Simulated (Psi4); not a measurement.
# GeHF3 (SMILES [F][GeH]([F])[F]): a chain of runs, part 2 of 3

Psi4 1.11. Earlier steps stand in the parts before.

## (4) The doublet cation: a structure relaxation at UPBE0/def2-SVPD (density fitting) (run 3)

File job.dat:

```
memory 1.6 GB

molecule geom {
  1 2
  F     -0.247936    -0.740656     1.493928
  Ge     0.100344    -0.009208    -0.024931
  F     -0.674804     1.527824    -0.012666
  F     -0.726959    -0.947206    -1.206879
  H      1.589744     0.089996    -0.292078
  symmetry c1
}

set reference uks
set geom_maxiter 50

optimize("pbe0/def2-SVPD")
```

Launch:

```sh
$ psi4 -n 1 job.dat job.out
```

job.out:

```text
Psi4 1.11 release

gradient() will perform analytic gradient computation.

   => Loading Basis Set <=

    Name: DEF2-SVPD
    Role: ORBITAL
    Keyword: BASIS

         ---------------------------------------------------------
                                   SCF
                              UKS Reference
                        1 Threads,   1525 MiB Core
         ---------------------------------------------------------

  ==> Geometry <==

    Molecular point group: c1
    Full point group: C1

    Geometry (in Angstrom), charge = 1, multiplicity = 2:

       Center              X                  Y                   Z               Mass
    ------------   -----------------  -----------------  -----------------  -----------------
         F           -0.078733426387    -0.713136923965     1.470615020530    18.998403162730
         GE           0.269546573613     0.018311076035    -0.048243979470    73.921177761000
         F           -0.505601426387     1.555343076035    -0.035978979470    18.998403162730
         F           -0.557756426387    -0.919686923965    -1.230191979470    18.998403162730
         H            1.758946573613     0.117515076035    -0.315390979470     1.007825032230

  Running in c1 symmetry.

  Rotational constants: A =      0.18930  B =      0.18825  C =      0.11717 [cm^-1]
  Rotational constants: A =   5674.92564  B =   5643.74213  C =   3512.59569 [MHz]
  Nuclear repulsion =  328.821351167705075

  Charge       = 1
  Multiplicity = 2
  Electrons    = 59
  Nalpha       = 30
  Nbeta        = 29

  ==> Algorithm <==

  SCF Algorithm Type is DF.
  DIIS enabled.
  MOM disabled.
  Fractional occupation disabled.
  Guess Type is SAD.
  Energy threshold   = 1.00e-08
  Density threshold  = 1.00e-08
  Integral threshold = 1.00e-12

  ==> Primary Basis <==

  Basis Set: DEF2-SVPD
    Blend: DEF2-SVPD
    Number of shells: 45
    Number of basis functions: 115
    Number of Cartesian functions: 125
    Spherical Harmonics?: true
    Max angular momentum: 2

  ==> DFT Potential <==

   => LibXC <=

    Version 7.1.2

   => Composite Functional: PBE0 <=

    PBE0 Hyb-GGA Exchange-Correlation Functional

    Deriv               =              1
    GGA                 =           TRUE
    Meta                =          FALSE

    Exchange Hybrid     =           TRUE
    MP2 Hybrid          =          FALSE

   => Exchange Functionals <=

    0.7500   Perdew, Burke & Ernzerhof

   => Exact (HF) Exchange <=

    0.2500               HF

   => Correlation Functionals <=

    1.0000   Perdew, Burke & Ernzerhof

   => LibXC Density Thresholds  <==

    XC_HYB_GGA_XC_PBEH:  1.00E-15

   => Molecular Quadrature <=

    Radial Scheme          =       TREUTLER
    Pruning Scheme         =           NONE
    Nuclear Scheme         =       TREUTLER

    Blocking Scheme        =         OCTREE
    BS radius alpha        =              1
    Pruning alpha          =              1
    Radial Points          =             75
    Spherical Points       =            302
    Total Points           =         109764
    Total Blocks           =            885
    Max Points             =            256
    Max Functions          =            113
    Weights Tolerance      =       1.00E-15

   => Loading Basis Set <=

    Name: (DEF2-SVPD AUX)
    Role: JKFIT
    Keyword: DF_BASIS_SCF

  ==> Integral Setup <==

  DFHelper Memory: AOs need 0.056 GiB; user supplied 0.823 GiB.
  SCF_SUBTYPE=INCORE selected. In-core MEM_DF algorithm will be used.
  Using in-core AOs.

  ==> MemDFJK: Density-Fitted J/K Matrices <==

    J tasked:                   Yes
    K tasked:                   Yes
    wK tasked:                   No
    Memory [MiB]:               842
    Algorithm:                 Core
    Schwarz Cutoff:           1E-12
    Mask sparsity (%):       0.9981
    Fitting Condition:        1E-10

   => Auxiliary Basis Set <=

  Basis Set: (DEF2-SVPD AUX)
    Blend: DEF2-UNIVERSAL-JKFIT
    Number of shells: 141
    Number of basis functions: 515
    Number of Cartesian functions: 670
    Spherical Harmonics?: true
    Max angular momentum: 5

  Cached 100.0% of DFT collocation blocks in 0.295 [GiB].

  Minimum eigenvalue in the overlap matrix is 5.5703285949E-04.
  Reciprocal condition number of the overlap matrix is 8.2826422790E-05.
    Using symmetric orthogonalization.

  ==> Pre-Iterations <==

  SCF Guess: Superposition of Atomic Densities via on-the-fly atomic UHF (no occupation information).

   -------------------------
    Irrep   Nso     Nmo
   -------------------------
     A        115     115
   -------------------------
    Total     115     115
   -------------------------

  ==> Iterations <==

                           Total Energy        Delta E     RMS |[F,P]|

[... 6 lines left out ...]
   @DF-UKS iter   6: -2375.70272341574173   -4.30258e-06   1.30227e-04 DIIS/ADIIS
[... 11 lines left out ...]
  Energy and wave function converged.
[... 65 lines left out ...]
    Empirical Dispersion Energy =           0.0000000000000000
[... 296 lines left out ...]
                           Total Energy        Delta E     RMS |[F,P]|
[... 12 lines left out ...]
   @DF-UKS iter  11: -2375.71105910842289   -5.00222e-12   3.49238e-08 DIIS
[... 29 lines left out ...]
    Two-Electron Energy =                1328.3251734299453801
[... 129 lines left out ...]
	  Convergence Criteria     1.00e-06 *    3.00e-04 *             o    1.20e-03 *             o
[... 100 lines left out ...]
   @DF-UKS iter   9: -2375.72211928705565   -1.02345e-08   2.96067e-07 DIIS
[... 29 lines left out ...]
    Nuclear Repulsion Energy =            332.2311256112824367
[... 124 lines left out ...]
	Measures of convergence in internal coordinates in au.
[... 122 lines left out ...]
   @DF-UKS iter   7: -2375.72833988154298   -8.44366e-08   3.45531e-06 DIIS
[... 20 lines left out ...]
    Final Occupation by Irrep:
[... 85 lines left out ...]
    Weights Tolerance      =       1.00E-15
[... 170 lines left out ...]
   @DF-UKS iter   5: -2375.73031222531063   -3.25880e-06   6.14038e-06 DIIS
[... 19 lines left out ...]
   @S   Observed:                5.000000000E-01
[... 44 lines left out ...]
 Dipole Z            :          0.0493729           -0.2638469           -0.2144740
[... 206 lines left out ...]
   @DF-UKS iter   4: -2375.73042289720615   -1.27079e-06   2.28131e-06 DIIS
[... 19 lines left out ...]
   @S   Observed:                5.000000000E-01
[... 44 lines left out ...]
 Dipole Z            :          0.0765572           -0.2797548           -0.2031977
[... 195 lines left out ...]
   @DF-UKS iter   4: -2375.73050444937144   -4.41610e-08   4.93223e-07 DIIS
[... 20 lines left out ...]
    Final Occupation by Irrep:
[... 85 lines left out ...]
    Weights Tolerance      =       1.00E-15
[... 164 lines left out ...]
   @DF-UKS iter   5: -2375.73058515291450   -9.27785e-08   9.61181e-07 DIIS
[... 26 lines left out ...]
  @DF-UKS Final Energy: -2375.73058516472975
[... 126 lines left out ...]
	                                 ==> Convergence Check <==
[... 106 lines left out ...]
   @DF-UKS iter   6: -2375.73051827494646   -3.03771e-10   1.07724e-07 DIIS
[... 29 lines left out ...]
    One-Electron Energy =               -3954.3047754264298419
[... 128 lines left out ...]
	   Step    Total Energy     Delta E     Max Force     RMS Force      Max Disp      RMS Disp
[... 101 lines left out ...]
   @DF-UKS iter   8: -2375.73058016528103   -1.36424e-12   4.17195e-09 DIIS
[... 29 lines left out ...]
    DFT Exchange-Correlation Energy =     -83.0401722379405385
[... 114 lines left out ...]
   @DF-UKS iter   3: -2375.73049535334121   -1.16671e-06   5.18307e-06 DIIS
[... 19 lines left out ...]
   @S   Observed:                5.000000000E-01
[... 44 lines left out ...]
 Dipole Z            :          0.0627027           -0.2628458           -0.2001430
[... 195 lines left out ...]
   @DF-UKS iter   4: -2375.73053649823305   -1.09987e-07   1.55476e-06 DIIS
[... 20 lines left out ...]
    Final Occupation by Irrep:
[... 85 lines left out ...]
    Weights Tolerance      =       1.00E-15
[... 153 lines left out ...]
   @DF-UKS iter   5: -2375.73051595733841   -3.68573e-09   2.20116e-07 DIIS
[... 29 lines left out ...]
    Nuclear Repulsion Energy =            331.2182637036494270
[... 124 lines left out ...]
	Measures of convergence in internal coordinates in au.
[... 105 lines left out ...]
   @DF-UKS iter   7: -2375.73054548711389   -7.27596e-12   3.58274e-09 DIIS
[... 29 lines left out ...]
    DFT Exchange-Correlation Energy =     -83.0401257934779693
[... 198 lines left out ...]
    Weights Tolerance      =       1.00E-15
[... 39 lines left out ...]
   @Spin Contamination Metric:   3.738597819E-03
[... 21 lines left out ...]
    VV10 Nonlocal Energy =                  0.0000000000000000
[... 218 lines left out ...]
   @DF-UKS iter   0: -2375.73010880539232   -2.37573e+03   6.24804e-05
[... 19 lines left out ...]
   @S^2 Observed:                7.537026423E-01
[... 44 lines left out ...]
 Dipole X            :         -0.4870007            1.5679674            1.0809667
[... 195 lines left out ...]
   @DF-UKS iter   2: -2375.73051325546885   -4.27412e-08   1.27385e-06 DIIS
[... 19 lines left out ...]
   @S   Observed:                5.000000000E-01
[... 37 lines left out ...]
    Final Occupation by Irrep:
              A
    DOCC [    29 ]
    SOCC [     1 ]
    NA   [    30 ]
    NB   [    29 ]

  @DF-UKS Final Energy: -2375.73051326556742

   => Energetics <=

    Nuclear Repulsion Energy =            331.1997626937729251
    One-Electron Energy =               -3954.2065054161803346
    Two-Electron Energy =                1330.3163038235782096
    DFT Exchange-Correlation Energy =     -83.0400743667383949
    Empirical Dispersion Energy =           0.0000000000000000
    VV10 Nonlocal Energy =                  0.0000000000000000
    Total Energy =                      -2375.7305132655678790

  UHF NO Occupations:
  HONO-2 :   28  A 1.9998862
  HONO-1 :   29  A 1.9983916
  HONO-0 :   30  A 1.0000000
  LUNO+0 :   31  A 0.0016084
  LUNO+1 :   32  A 0.0001138
  LUNO+2 :   33  A 0.0001128
  LUNO+3 :   34  A 0.0000089

Computation Completed

Properties will be evaluated at   0.000000,   0.000000,   0.000000 [a0]

Properties computed using the SCF density matrix

 Multipole Moments:

 ------------------------------------------------------------------------------------
     Multipole            Electronic (a.u.)      Nuclear  (a.u.)        Total (a.u.)
 ------------------------------------------------------------------------------------

 L = 1.  Multiply by 2.5417464519 to convert [e a0] to [Debye]
 Dipole X            :         -0.4845906            1.5654787            1.0808881
 Dipole Y            :         -0.0358751            0.1082607            0.0723856
 Dipole Z            :          0.0857071           -0.2832216           -0.1975145
 Magnitude           :                                                    1.1011679

 ------------------------------------------------------------------------------------

	total time  =          8 seconds =       0.13 minutes

         ------------------------------------------------------------
                                   SCF GRAD
         ------------------------------------------------------------

  ==> Geometry <==

    Molecular point group: c1
    Full point group: C1

    Geometry (in Angstrom), charge = 1, multiplicity = 2:

       Center              X                  Y                   Z               Mass
    ------------   -----------------  -----------------  -----------------  -----------------
         F            0.194440959483    -0.725718183968     1.492805889035    18.998403162730
         GE           0.064696391398     0.004115862183    -0.011906655672    73.921177761000
         F           -0.247439558178     1.650503948951    -0.084490642220    18.998403162730
         F           -0.302647530785    -0.947876928454    -1.343125054776    18.998403162730
         H            1.958946284294     0.133401978292    -0.355573168616     1.007825032230

  Nuclear repulsion =  331.199762693772925

   => Molecular Quadrature <=

    Radial Scheme          =       TREUTLER
    Pruning Scheme         =           NONE
    Nuclear Scheme         =       TREUTLER

    Blocking Scheme        =         OCTREE
    BS radius alpha        =              1
    Pruning alpha          =              1
    Radial Points          =             75
    Spherical Points       =            302
    Total Points           =         109846
    Total Blocks           =            905
    Max Points             =            255
    Max Functions          =            113
    Weights Tolerance      =       1.00E-15

  -Total Gradient:
     Atom            X                  Y                   Z
    ------   -----------------  -----------------  -----------------
       1       -0.000051070664     0.000060838057    -0.000070843864
       2       -0.000098807807     0.000035592905    -0.000101968921
       3        0.000034500471    -0.000159568645     0.000133390402
       4       -0.000098302975     0.000085109740     0.000038580338
       5        0.000016525531     0.000017134604    -0.000016199812

	total time  =          3 seconds =       0.05 minutes

    			-----------------------------------------

    			 OPTKING 3.0: for geometry optimizations

    			        with contributions from

    			-----------------------------------------

	                            ===> Fragment 1 <==

	 Z (Atomic Numbers)          Masses                          Geom
	       9.000000            18.998403          0.36744016 -1.37140861  2.82099429
	      32.000000            73.921178          0.12225846  0.00777785 -0.02250032
	       9.000000            18.998403         -0.46759300  3.11900043 -0.15966417
	       9.000000            18.998403         -0.57192095 -1.79122780 -2.53813851
	       1.000000             1.007825          3.70187197  0.25209320 -0.67193591

	 - Coordinate -           - BOHR/RAD -       - ANG/DEG -
	 R(1,2)           =         3.169816           1.677394
	 R(2,3)           =         3.169613           1.677287
	 R(2,4)           =         3.169660           1.677312
[... 18 lines of this table left out ...]
	 O(5,2,3,4)       =        -1.352027         -77.465449

	        --- Internal Coordinate Step in ANG or DEG, aJ/ANG or AJ/DEG ---
	-------------------------------------------------------------------------------
	           Coordinate      Previous         Force          Change          New
	           ----------      --------        ------          ------        ------
	               R(1,2)       1.67739        0.00071        0.00022       1.67761
	               R(2,3)       1.67729        0.00154        0.00014       1.67742
	               R(2,4)       1.67731        0.00049        0.00006       1.67737
[... 18 lines of this table left out ...]
	           O(5,2,3,4)     -77.46545       -0.00000       -0.01425     -77.47970
	-------------------------------------------------------------------------------

	                                 ==> Convergence Check <==

	Measures of convergence in internal coordinates in au.

	Criteria marked as inactive (o), active & met (*), and active & unmet ( ).

	----------------------------------------------------------------------------------------------
	   Step    Total Energy     Delta E     Max Force     RMS Force      Max Disp      RMS Disp
	----------------------------------------------------------------------------------------------
	  Convergence Criteria     1.00e-06 *    3.00e-04 *             o    1.20e-03 *             o
	----------------------------------------------------------------------------------------------
	    20   -2375.73051327    3.34e-06      1.87e-04 *    5.34e-05 o    4.45e-04 *    2.64e-04 o  ~
	----------------------------------------------------------------------------------------------

Next Geometry in Ang
	Fragment 1 (Ang)

	    F   0.1945237326  -0.7259141597   1.4930465601
	   Ge   0.0647253201   0.0041835369  -0.0117741034
	    F  -0.2475539204   1.6506689141  -0.0846854527
	    F  -0.3024067670  -0.9477167251  -1.3431870000
	    H   1.9587081809   0.1332051109  -0.3556896363

    Final optimized geometry and variables:
    Molecular point group: c1
    Full point group: C1

    Geometry (in Angstrom), charge = 1, multiplicity = 2:

    F            0.194440959483    -0.725718183968     1.492805889035
    GE           0.064696391398     0.004115862183    -0.011906655672
    F           -0.247439558178     1.650503948951    -0.084490642220
    F           -0.302647530785    -0.947876928454    -1.343125054776
    H            1.958946284294     0.133401978292    -0.355573168616

    Psi4 run time: 0:04:06.39

[set-up sections that repeat, and orbital energies of the middle runs, are left out above]
```

On the terminal:

```text
Optimizer: Optimization complete!
```

Wall time 4.1 min (1 thread of Intel Xeon Platinum 8259CL at 2.50GHz (Skylake/Cascade Lake), shared host); peak memory 0.63 GiB.

Steps, from the record of the run:

| step | energy from the first frame kept (eV) | largest force (eV/Å) |
| --- | --- | --- |
| 0 | 0.0000 | 3.5575 |
| 1 | -0.2239 | 2.6810 |
| 2 | -0.5249 | 1.5766 |
| 3 | -0.6941 | 0.6623 |
| 4 | -0.7478 | 0.1289 |
| 5 | -0.7508 | 0.1003 |
| 6 | -0.7530 | 0.0836 |
| 7 | -0.7552 | 0.0897 |
| 8 | -0.7534 | 0.0280 |
| 9 | -0.7551 | 0.0261 |
| 10 | -0.7548 | 0.0534 |
| 11 | -0.7545 | 0.0217 |
| 12 | -0.7503 | 0.4006 |
| 13 | -0.7528 | 0.1957 |
| 14 | -0.7539 | 0.0292 |
| 15 | -0.7534 | 0.0258 |
| 16 | -0.7542 | 0.0195 |
| 17 | -0.7538 | 0.0172 |
| 18 | -0.7534 | 0.0358 |
| 19 | -0.7533 | 0.0108 |

After the run. Bond lengths: F1–Ge2 1.677 Å, Ge2–F3 1.677 Å, Ge2–F4 1.677 Å. Angles: F1–Ge2–F3 118.7°, F1–Ge2–F4 118.8°, F3–Ge2–F4 118.8°. A long bond or contact: Ge2–H5 1.930 Å.

## (5) The doublet anion: the energy at UPBE0/def2-SVPD (density fitting) (run 4)

File job.in:

```
memory 1600 MB

molecule geom {
  -1 2
  F
  Ge 1 1.721409
  F 2 1.721474 1 106.37949
  F 2 1.720835 1 106.09003 3 -112.53261
  H 2 1.516417 4 112.75859 3 -123.67058
  symmetry c1
}

set {
  basis def2-SVPD
  reference uks
}

energy_value, wavefunction = energy("pbe0", return_wfn=True)
```

Launch:

```sh
$ psi4 -n 1 job.in job.out
```

job.out, shortened:

```text
[...]
  Running in c1 symmetry.
[...]
  Nuclear repulsion =  328.821296931791721
[...]
  Multiplicity = 2
[...]
  Nalpha       = 31
  Nbeta        = 30
[...]
    Number of basis functions: 115
[...]
   @DF-UKS iter   1: -2374.81813723907362   -2.14237e+00   2.14117e-02 DIIS/ADIIS
[...]
   @DF-UKS iter  11: -2376.18201793895287   -3.33158e-07   4.20803e-07 DIIS
[...]
   @S^2 Observed:                7.521296793E-01
[...]
  @DF-UKS Final Energy: -2376.18201793895287
   => Energetics <=
    Nuclear Repulsion Energy =            328.8212969317917214
    One-Electron Energy =               -3980.7611365202428715
    Two-Electron Energy =                1359.2798408801500045
    DFT Exchange-Correlation Energy =     -83.5220192306518214
    Empirical Dispersion Energy =           0.0000000000000000
    VV10 Nonlocal Energy =                  0.0000000000000000
    Total Energy =                      -2376.1820179389528676
[...]
```

It took 14 s on 1 thread of Intel Xeon Platinum 8259CL at 2.50GHz (Skylake/Cascade Lake), shared host; peak memory 0.57 GiB.

[end of part 2 of 3]
